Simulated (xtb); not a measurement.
# C3H9Al (trimethylaluminium (TMA)) at GFN2-xTB

We compute a geometry optimisation of C3H9Al (trimethylaluminium (TMA)). 

The results are computed with xtb 6.7.1 later snapshot.

## (1) The molecule

C3H9Al: 13 atoms, total charge 0, spin state singlet. As SMILES, `[CH3][Al]([CH3])[CH3]`. The coordinates come from a PBE0-D4/def2-TZVP relaxation. The run starts from this shape.

Bond lengths: C1–Al2 1.959 Å, Al2–C3 1.959 Å, Al2–C4 1.959 Å, C1–H5 1.094 Å, C1–H6 1.097 Å, C1–H7 1.094 Å, C3–H8 1.094 Å, C3–H9 1.094 Å, C3–H10 1.097 Å, C4–H11 1.094 Å, C4–H12 1.097 Å, C4–H13 1.094 Å. Some angles: C1–Al2–C3 120.0°, C1–Al2–C4 119.9°, C3–Al2–C4 120.0°, Al2–C1–H5 112.7°, Al2–C1–H6 109.9°, Al2–C1–H7 112.7°, Al2–C3–H8 112.6°, Al2–C3–H9 112.7°, Al2–C3–H10 109.9°, Al2–C4–H11 112.7°.

## (2) A geometry optimisation at GFN2-xTB

The input, mol.xyz:

```xyz
13

C     -0.494100     1.704120    -0.827550
Al     0.040170    -0.003580    -0.030910
C      1.221370    -0.027200     1.531300
C     -0.686290    -1.680610    -0.735260
H      0.263360     2.483150    -0.703080
H     -1.405360     2.074820    -0.341540
H     -0.723910     1.618210    -1.893400
H      1.916950     0.816720     1.546080
H      1.802660    -0.950480     1.607140
H      0.626840     0.043510     2.450840
H     -0.909840    -1.626780    -1.804530
H     -1.631190    -1.919800    -0.231290
H     -0.020650    -2.532080    -0.567790
```

The run is started by

```console
$ xtb mol.xyz --opt vtight | tee out.txt
```

The program printed:

```text
* xtb version 6.7.1
[...]
          :  # basis functions                  31          :
[...]
          :  # electrons                        24          :
[...]
          :  Hamiltonian                  GFN2-xTB          :
[...]
          :  net charge                          0          :
          :  unpaired electrons                  0          :
[...]
   *** convergence criteria satisfied after 11 iterations ***
[...]
   *** GEOMETRY OPTIMIZATION CONVERGED AFTER 8 ITERATIONS ***
[...]
   *** convergence criteria satisfied after 3 iterations ***
[...]
         ::                     SUMMARY                     ::
         :::::::::::::::::::::::::::::::::::::::::::::::::::::
         :: total energy             -12.031034558818 Eh    ::
         :: gradient norm              0.000010325665 Eh/a0 ::
         :: HOMO-LUMO gap              4.580711395611 eV    ::
         ::.................................................::
         :: SCC energy               -12.205853857608 Eh    ::
         :: -> isotropic ES            0.030034669065 Eh    ::
         :: -> anisotropic ES          0.004174443590 Eh    ::
         :: -> anisotropic XC          0.000616061660 Eh    ::
         :: -> dispersion             -0.005051135661 Eh    ::
         :: repulsion energy           0.174819298790 Eh    ::
         :: add. restraining           0.000000000000 Eh    ::
         :: total charge               0.000000000000 e     ::
         :::::::::::::::::::::::::::::::::::::::::::::::::::::
[...]
        12        2.0000           -0.3616342              -9.8406 (HOMO)
        13                         -0.1932961              -5.2599 (LUMO)
[...]
     #   Z          covCN         q      C6AA      α(0)
     1   6          3.608    -0.215    25.404     7.282
     2  13          2.509     0.247    98.305    20.369
     3   6          3.608    -0.215    25.404     7.282
     4   6          3.608    -0.215    25.404     7.282
     5   1          0.924     0.046     2.369     2.407
     6   1          0.924     0.041     2.442     2.444
     7   1          0.924     0.046     2.370     2.407
     8   1          0.924     0.046     2.370     2.407
     9   1          0.924     0.046     2.368     2.407
    10   1          0.924     0.041     2.442     2.444
    11   1          0.924     0.046     2.369     2.407
    12   1          0.924     0.041     2.442     2.444
    13   1          0.924     0.046     2.369     2.407
[...]
molecular dipole:
                 x           y           z       tot (Debye)
 q only:        0.027      -0.002      -0.020
   full:        0.015      -0.001      -0.011       0.047
molecular quadrupole (traceless):
[...]
          | TOTAL ENERGY              -12.031034558818 Eh   |
          | GRADIENT NORM               0.000010325665 Eh/α |
          | HOMO-LUMO GAP               4.580711395611 eV   |
           -------------------------------------------------
[...]
```

Standard error:

```text
normal termination of xtb
```

Wall time 0.065 s (1 thread of Arm Neoverse V1, shared host).

Step by step:

```
step  energy from the first frame kept (eV)
   0                                 0.0000
   1                                -0.0336
   2                                -0.0371
   3                                -0.0394
   4                                -0.0397
   5                                -0.0399
   6                                -0.0399
   7                                -0.0399
```

After the run. Bond lengths: C1–Al2 1.995 Å, Al2–C3 1.995 Å, Al2–C4 1.995 Å, C1–H5 1.095 Å, C1–H6 1.095 Å, C1–H7 1.095 Å, C3–H8 1.095 Å, C3–H9 1.095 Å, C3–H10 1.095 Å, C4–H11 1.095 Å, C4–H12 1.095 Å, C4–H13 1.095 Å. Some angles: C1–Al2–C3 120.0°, C1–Al2–C4 120.0°, C3–Al2–C4 120.0°, Al2–C1–H5 112.4°, Al2–C1–H6 112.4°, Al2–C1–H7 112.4°, Al2–C3–H8 112.4°, Al2–C3–H9 112.5°, Al2–C3–H10 112.4°, Al2–C4–H11 112.4°.

## (3) Summary of results

At GFN2-xTB:

| quantity | value |
| --- | --- |
| total energy at the end | -12.03103 Eh |
| dipole moment | 0.05 D |
| HOMO energy | -9.84 eV |
| LUMO energy | -5.26 eV |
| HOMO–LUMO gap | 4.58 eV |
| dispersion energy | -13.26 kJ/mol |
| mean polarisability (D4 model) | 64.0 bohr³ |

At the final geometry: Bond lengths: C1–Al2 1.995 Å, Al2–C3 1.995 Å, Al2–C4 1.995 Å, C1–H5 1.095 Å, C1–H6 1.095 Å, C1–H7 1.095 Å, C3–H8 1.095 Å, C3–H9 1.095 Å, C3–H10 1.095 Å, C4–H11 1.095 Å, C4–H12 1.095 Å, C4–H13 1.095 Å. Some angles: C1–Al2–C3 120.0°, C1–Al2–C4 120.0°, C3–Al2–C4 120.0°, Al2–C1–H5 112.4°, Al2–C1–H6 112.4°, Al2–C1–H7 112.4°, Al2–C3–H8 112.4°, Al2–C3–H9 112.5°, Al2–C3–H10 112.4°, Al2–C4–H11 112.4°. The optimisation took 8 steps and changed the energy by -0.040 eV.
